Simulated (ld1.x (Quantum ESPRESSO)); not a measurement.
**A PAW potential for Sr, from input to tests**

Aim: build the potential from the settings below, then test how well it stands in for the atom: other configurations, scattering, ghost states and the plane-wave cutoff that it needs.

Program: ld1.x (Quantum ESPRESSO) 7.5. Reference atom: PBE, scalar-relativistic, spherical and spin-unpolarised. All values are calculated.

## (1) Starting point

Typed settings, in words:

- element: strontium (Sr, Z = 38)
- type: PAW
- frozen core: [Ar] 3d10
- valence charge: 10
- reference configuration: 4s2 4p6 4d0 5s0 5p0 (charge +2)
- partial waves: 4s (bound): rcut 1.70, rcutus 2.15 bohr; 5s (bound, empty): rcut 1.70, rcutus 2.15 bohr; 4p (bound): rcut 2.10, rcutus 2.90 bohr; 5p (bound, empty): rcut 2.10, rcutus 2.90 bohr; 4d (bound, empty): rcut 1.70, rcutus 2.15 bohr; 4d channel at -0.55 Ry: rcut 1.70, rcutus 2.15 bohr
- local potential: all-electron potential smoothed inside 1.60 bohr (lloc = -1)
- core correction: Bessel-smoothed model core, default radius (core density twice the valence density)
- augmentation charge: BESSEL, radius 1.45 bohr

The outer shells as boxes (Hund's rule for the drawing; the calculation is spin-unpolarised):

```
[Ar] core
3d [↑↓][↑↓][↑↓][↑↓][↑↓]
4s [↑↓]
4p [↑↓][↑↓][↑↓]
4d [  ][  ][  ][  ][  ]
5s [  ]
5p [  ][  ][  ]
```

The nodes and maxima of the atom's own shells, from an earlier all-electron run, set the scale for the radii.

All-electron outer shells of the reference configuration (PBE, scalar-relativistic, ld1.x):

```tsv
shell	level (eV)	outermost node (bohr)	outermost maximum (bohr)
3d	-142.07	–	0.38
4s	-54.72	0.59	1.19
4p	-36.52	0.61	1.32
5s	-13.60	1.62	3.20
4d	-13.29	0.65	1.89
5p	-9.81	1.88	3.76
4f	-3.84	–	6.05
```

## (2) The generation run

The input, Sr.in:

```
 &input
   title='Sr', zed=38., rel=1, dft='PBE', iswitch=3,
   config='[Kr] 4d0 5s0 5p0',
   nld=3, rlderiv=3.15, eminld=-6.0, emaxld=5.0, deld=0.02
 /
 &inputp
   pseudotype=3, lpaw=.true., tm=.true., lloc=-1, rcloc=1.60,
   nlcc=.true., new_core_ps=.true.,
   which_augfun='BESSEL', rmatch_augfun=1.45,
   file_pseudopw='Sr.UPF', file_wfcaegen='ae.wfc', file_wfcncgen='nc.wfc', file_beta='beta', file_chi='chi', file_wfcusgen='us.wfc'
 /
6
4S  1  0   2.00   0.00  1.70  2.15  0.0
5S  2  0   0.00   0.00  1.70  2.15  0.0
4P  2  1   6.00   0.00  2.10  2.90  0.0
5P  3  1   0.00   0.00  2.10  2.90  0.0
4D  3  2   0.00   0.00  1.70  2.15  0.0
4D  3  2   0.00  -0.55  1.70  2.15  0.0
 &test
   configts(1)='4s2 4p6 4d0 5s0 5p0'
 /
```

Launch:

```
$ ld1.x < Sr.in > Sr.out
```

The output, Sr.out (without the banner and most projector matrices):

```text
     Program LD1 v.7.5
     --------------------------- All-electron run ----------------------------

     Sr
     scalar relativistic calculation

     atomic number is 38.00
     dft =PBE   lsd =0 sic =0 latt =0  beta=0.20 tr2=1.0E-14
     Exchange-correlation= PBE
                           (   1   4   3   4   0   0   0)
     mesh =1221 r(mesh) = 100.72700 a.u. xmin = -7.00 dx = 0.01250
     1 Ry =  13.60569312 eV, c = 137.03599908

     n l     nl                  e(Ry)          e(Ha)          e(eV)
     1 0     1S 1( 2.00)     -1172.4173      -586.2087    -15951.5504
     2 0     2S 1( 2.00)      -159.6482       -79.8241     -2172.1244
     2 1     2P 1( 6.00)      -141.9692       -70.9846     -1931.5899
     3 0     3S 1( 2.00)       -25.5658       -12.7829      -347.8402
     3 1     3P 1( 6.00)       -19.8602        -9.9301      -270.2119
     4 0     4S 1( 2.00)        -4.0222        -2.0111       -54.7242
     4 1     4P 1( 6.00)        -2.6839        -1.3420       -36.5166
     3 2     3D 1(10.00)       -10.4420        -5.2210      -142.0701
     4 2     4D 1( 0.00)        -0.9769        -0.4884       -13.2909
     5 0     5S 1( 0.00)        -0.9993        -0.4997       -13.5968
     5 1     5P 1( 0.00)        -0.7210        -0.3605        -9.8092

     final scf error:  3.1E-15 reached in  30 iterations

     Etot =   -6357.748724 Ry,   -3178.874362 Ha,  -86501.578090 eV

     Ekin =    6519.842702 Ry,    3259.921351 Ha,   88706.979009 eV
     Encl =  -15274.554186 Ry,   -7637.277093 Ha, -207820.896848 eV
     Eh   =    2606.208819 Ry,    1303.104410 Ha,   35459.277409 eV
     Exc  =    -209.246059 Ry,    -104.623029 Ha,   -2846.937659 eV

     normalization and overlap integrals

     s(1S/1S) =  1.000000  <r> =   0.0392  <r2> =    0.0021  r(max) =   0.0257
     s(2S/2S) =  1.000000  <r> =   0.1725  <r2> =    0.0351  r(max) =   0.1459
     s(2P/2P) =  1.000000  <r> =   0.1504  <r2> =    0.0277  r(max) =   0.1165
     s(3S/3S) =  1.000000  <r> =   0.4920  <r2> =    0.2779  r(max) =   0.4382
     s(3P/3P) =  1.000000  <r> =   0.4984  <r2> =    0.2900  r(max) =   0.4328
     s(4S/4S) =  1.000000  <r> =   1.3519  <r2> =    2.0749  r(max) =   1.1911
     s(4P/4P) =  1.000000  <r> =   1.5485  <r2> =    2.7523  r(max) =   1.3164
     s(3D/3D) =  1.000000  <r> =   0.4982  <r2> =    0.3026  r(max) =   0.3772
     s(4D/4D) =  1.000000  <r> =   2.4307  <r2> =    7.0035  r(max) =   1.8916
     s(5S/5S) =  1.000000  <r> =   3.4980  <r2> =   13.7111  r(max) =   3.1976
     s(5P/5P) =  1.000000  <r> =   4.1867  <r2> =   19.7274  r(max) =   3.7619

     ------------------------ End of All-electron run ------------------------

     --------------------- Generating PAW atomic setup --------------------

      Generating local potential from pseudized AE potential:
      Matching radius rcloc =   1.6000

      Local pseudo, rcloc= 1.588 Estimated cut-off energy=     9.41 Ry

      Computing core charge for nlcc:

       r > 0.88 : true rho core
      Core charge pseudized with two Bessel functions
      Integrated core pseudo-charge :  13.83
      Wfc-us  4S rcutus= 2.143  Estimated cut-off energy=    11.84 Ry
      Wfc-us  5S rcutus= 2.143  Estimated cut-off energy=    24.09 Ry
      Wfc-us  4P rcutus= 2.893  Estimated cut-off energy=    10.44 Ry
      Wfc-us  5P rcutus= 2.893  Estimated cut-off energy=    19.88 Ry
      Wfc-us  4D rcutus= 2.143  Estimated cut-off energy=    24.41 Ry
      Wfc-us  4D rcutus= 2.143  Estimated cut-off energy=    25.49 Ry

     Required augmentation: BESSEL   radius:    1.450000
     Suggested rho cutoff for augmentation:  46.91 Ry

     Estimated PAW energy = -258.896925 Ryd

     The PAW screened D coefficients
     7.22014     4.34457     0.00000     0.00000     0.00000     0.00000
     4.34457     2.42452     0.00000     0.00000     0.00000     0.00000
     0.00000     0.00000    -0.91161     1.65079     0.00000     0.00000
     0.00000     0.00000     1.65079     2.28971     0.00000     0.00000
     0.00000     0.00000     0.00000     0.00000     0.12146     0.09532
     0.00000     0.00000     0.00000     0.00000     0.09532     0.07644

     The PAW descreened D coefficients (US)
     1.65390     0.20225     0.00000     0.00000     0.00000     0.00000
     0.20225    -0.29571     0.00000     0.00000     0.00000     0.00000
     0.00000     0.00000     5.44790    -2.03798     0.00000     0.00000
     0.00000     0.00000    -2.03798    -5.57842     0.00000     0.00000
     0.00000     0.00000     0.00000     0.00000     0.39930     0.35297
     0.00000     0.00000     0.00000     0.00000     0.35297     0.31045

     ------------------- End of pseudopotential generation -------------------

     [... the all-electron block is printed once more ...]


     Computing logarithmic derivative in   3.13831
     Computing logarithmic derivative in   3.13831
     Computing the partial wave expansion
     R is outside the sphere for l=    0 j= 0.00
     R is outside the sphere for l=    0 j= 0.00
     R is outside the sphere for l=    1 j= 0.00
     R is outside the sphere for l=    1 j= 0.00
     R is outside the sphere for l=    2 j= 0.00
     R is outside the sphere for l=    2 j= 0.00

     ---------------------- Testing the pseudopotential ----------------------

     Sr
     scalar relativistic calculation

     atomic number is 38.00   valence charge is 10.00
     dft = SLA  PW   PBX  PBC   lsd =0 sic =0 latt =0  beta=0.20 tr2=1.0E-14
     mesh =1221 r(mesh) = 100.72700 xmin = -7.00 dx = 0.01250

     n l     nl             e AE (Ry)        e PS (Ry)    De AE-PS (Ry)
     1 0     4S   1( 2.00)       -4.02216       -4.02215       -0.00000
     2 1     4P   1( 6.00)       -2.68392       -2.68392       -0.00000
     3 2     4D   1( 0.00)       -0.97686       -0.97686       -0.00000
     2 0     5S   1( 0.00)       -0.99935       -0.99934       -0.00000
     3 1     5P   1( 0.00)       -0.72096       -0.72096       -0.00000

     eps = 5.7E-15  iter =  5

     Etot =   -6357.748724 Ry,   -3178.874362 Ha,  -86501.578090 eV
     Etotps =  -258.896922 Ry,    -129.448461 Ha,   -3522.472071 eV

     Ekin =      91.996610 Ry,      45.998305 Ha,    1251.677649 eV
     Encl =    -180.136385 Ry,     -90.068193 Ha,   -2450.880376 eV
     Ehrt =      38.488914 Ry,      19.244457 Ha,     523.668346 eV
     Ecxc =    -209.246061 Ry,    -104.623030 Ha,   -2846.937690 eV
     (Ecc =     -42.075094 Ry,     -21.037547 Ha,    -572.460818 eV)

     ---------------------- End of pseudopotential test ----------------------
```

Run time: 1.1 s. Hardware: 1 thread of Neoverse-V1, shared host. This counts the later configuration tests of the new file too.

All-electron and pseudo partial waves u(r) = r·R(r), from the program's wave files:

```csv
r (bohr),5p AE,5p PS
0.145,0.0569,0.0358
0.290,-0.1436,0.1372
0.435,-0.1437,0.2875
0.580,-0.0186,0.4621
0.725,0.1212,0.6327
0.870,0.2259,0.7722
1.015,0.2829,0.8592
1.160,0.2953,0.8810
1.305,0.2715,0.8353
1.450,0.2214,0.7296
1.595,0.1539,0.5793
1.740,0.0765,0.4041
1.885,-0.0050,0.2241
2.030,-0.0865,0.0562
2.175,-0.1648,-0.0883
2.320,-0.2379,-0.2045
2.465,-0.3045,-0.2940
2.610,-0.3637,-0.3619
2.755,-0.4153,-0.4153
2.900,-0.4590,-0.4590
3.045,-0.4950,-0.4950
3.190,-0.5233,-0.5233
3.335,-0.5445,-0.5445
3.480,-0.5589,-0.5589
3.625,-0.5672,-0.5672
3.770,-0.5699,-0.5699
```

## (3) Testing the new file in other configurations

The input, Sr.test.in:

```
 &input
   title='Sr', zed=38., rel=1, dft='PBE', iswitch=2,
   config='[Kr] 4d0 5s0 5p0'
 /
 &test
   file_pseudo='Sr.UPF', nconf=8,
   configts(1)='4s2 4p6 4d0 5s0 5p0',
   configts(2)='4s2 4p6 4d0 5s2 5p0',
   configts(3)='4s2 4p6 4d0 5s1 5p0',
   configts(4)='4s2 4p6 4d0 5s1.5 5p0',
   configts(5)='4s1 4p6 4d0 5s2 5p0',
   configts(6)='4s2 4p6 4d0 5s0 5p2',
   configts(7)='4s2 4p6 4d0 5s1 5p1',
   configts(8)='4s2 4p6 4d1 5s0 5p0'
 /
```

Launch:

```
$ ld1.x < Sr.test.in > Sr.test.out
```

Sr.test.out, the pseudopotential blocks:

```text
     ---------------------- Testing the pseudopotential ----------------------

     Sr
     scalar relativistic calculation

     atomic number is 38.00   valence charge is 10.00
     dft =SLA  PW   PBX  PBC   lsd =0 sic =0 latt =0  beta=0.20 tr2=1.0E-14
     mesh =1221 r(mesh) = 100.72700 xmin = -7.00 dx = 0.01250

     n l     nl             e AE (Ry)        e PS (Ry)    De AE-PS (Ry)
     1 0     4S   1( 2.00)       -4.02216       -4.02215       -0.00000
     2 1     4P   1( 6.00)       -2.68392       -2.68392       -0.00000
     3 2     4D   1( 0.00)       -0.97686       -0.97686       -0.00000
     2 0     5S   1( 0.00)       -0.99935       -0.99934       -0.00000
     3 1     5P   1( 0.00)       -0.72096       -0.72096       -0.00000

     eps = 5.6E-15  iter =  5

     Etot =   -6357.748724 Ry,   -3178.874362 Ha,  -86501.578090 eV
     Etotps =  -258.896922 Ry,    -129.448461 Ha,   -3522.472071 eV

     Ekin =      91.996610 Ry,      45.998305 Ha,    1251.677649 eV
     Encl =    -180.136385 Ry,     -90.068193 Ha,   -2450.880376 eV
     Ehrt =      38.488914 Ry,      19.244457 Ha,     523.668346 eV
     Ecxc =    -209.246061 Ry,    -104.623030 Ha,   -2846.937690 eV
     (Ecc =     -42.075094 Ry,     -21.037547 Ha,    -572.460818 eV)

     ---------------------- End of pseudopotential test ----------------------
```

7 tests gave no usable energy difference (4s2 4p6 4d0 5s2 5p0; 4s2 4p6 4d0 5s1 5p0; 4s2 4p6 4d0 5s1.5 5p0; 4s1 4p6 4d0 5s2 5p0; others); the test run stopped with "negative rho".

## (4) Does it scatter like the atom?

Taken from the files of the generation run. The phase is arctan(r·u′/u) with u = r·R, unwrapped, with energies in Ry. A pole is an energy at which the radial function vanishes at the test radius. The pseudo phase is shifted by a multiple of π to meet the all-electron one at the reference energy. Levels narrower than the energy grid can be missing from the poles. Left out: p, where the overlap operator is not positive , so their phases aren't trusted. The last column is the largest difference on the grid between −1 and +1 Ry.

```tsv
channel	radius (bohr)	reference (Ry)	poles AE	poles PS	window around the reference with phases within 0.05 rad (Ry)	largest difference near zero (rad)
s	3.14	-1.00	-3.99, 0.99	-3.99, 0.99	below 3.5	0.000
d	3.14	-0.98	-0.49, 3.76	-0.49, 3.59	below 4.7	0.002
```

Phases (rad) along the scan:

| E (Ry) | d AE | d PS | s AE | s PS |
| --- | --- | --- | --- | --- |
| -6.00 | 1.428 | 1.428 | 1.415 | 1.415 |
| -5.48 | 1.420 | 1.420 | 1.404 | 1.404 |
| -4.96 | 1.410 | 1.410 | 1.387 | 1.387 |
| -4.44 | 1.398 | 1.398 | 1.355 | 1.355 |
| -3.92 | 1.383 | 1.383 | -1.680 | -1.680 |
| -3.40 | 1.363 | 1.363 | -1.780 | -1.780 |
| -2.88 | 1.334 | 1.333 | -1.826 | -1.826 |
| -2.36 | 1.286 | 1.286 | -1.890 | -1.890 |
| -1.84 | 1.185 | 1.185 | -2.013 | -2.013 |
| -1.32 | 0.738 | 0.738 | -2.360 | -2.360 |
| -0.80 | -1.328 | -1.328 | -3.631 | -3.631 |
| -0.28 | -1.655 | -1.655 | -4.385 | -4.385 |
| 0.24 | -1.811 | -1.811 | -4.589 | -4.588 |
| 0.76 | -2.057 | -2.059 | -4.683 | -4.683 |
| 1.28 | -3.024 | -3.051 | -4.745 | -4.744 |
| 1.80 | -4.230 | -4.247 | -4.798 | -4.797 |
| 2.32 | -4.508 | -4.518 | -4.858 | -4.855 |
| 2.84 | -4.615 | -4.625 | -4.947 | -4.938 |
| 3.36 | -4.677 | -4.689 | -5.135 | -5.106 |
| 3.88 | -4.722 | -4.740 | -5.874 | -5.709 |
| 4.40 | -4.763 | -4.794 | -7.242 | -7.146 |
| 4.92 | -4.807 | -4.873 | -7.581 | -7.557 |

## (5) Cutoff and ghost test in a Bessel basis

A separate test, outside the generator: the pseudo-atom's Hamiltonian at the reference potential is diagonalised in spherical Bessel functions j_l(qr) that vanish at 20 bohr, with q² up to the cutoff.

No cutoffs are read. The overlap operator is not positive in p (lowest eigenvalue -0.545), so the test is not defined there. The ghost test is not conclusive.

## (6) What came out

| quantity | value |
| --- | --- |
| cutoffs | not determined |
| bound ghosts | not determined |
| configuration tests | no usable energy difference |
| largest phase difference near zero energy, channels read | 0.002 rad |
| lowest eigenvalue of the overlap (Bessel basis) | -0.545 (p) |

What this shows: The overlap operator is not positive definite in p, so a plane-wave run would break down once the basis is large enough. The test run broke off, so later configurations gave nothing; no test gave an energy difference. No cutoffs are read. Ghosts could not be judged. Near zero energy the phases of the channels with partial waves that could be evaluated agree within 0.002 rad.
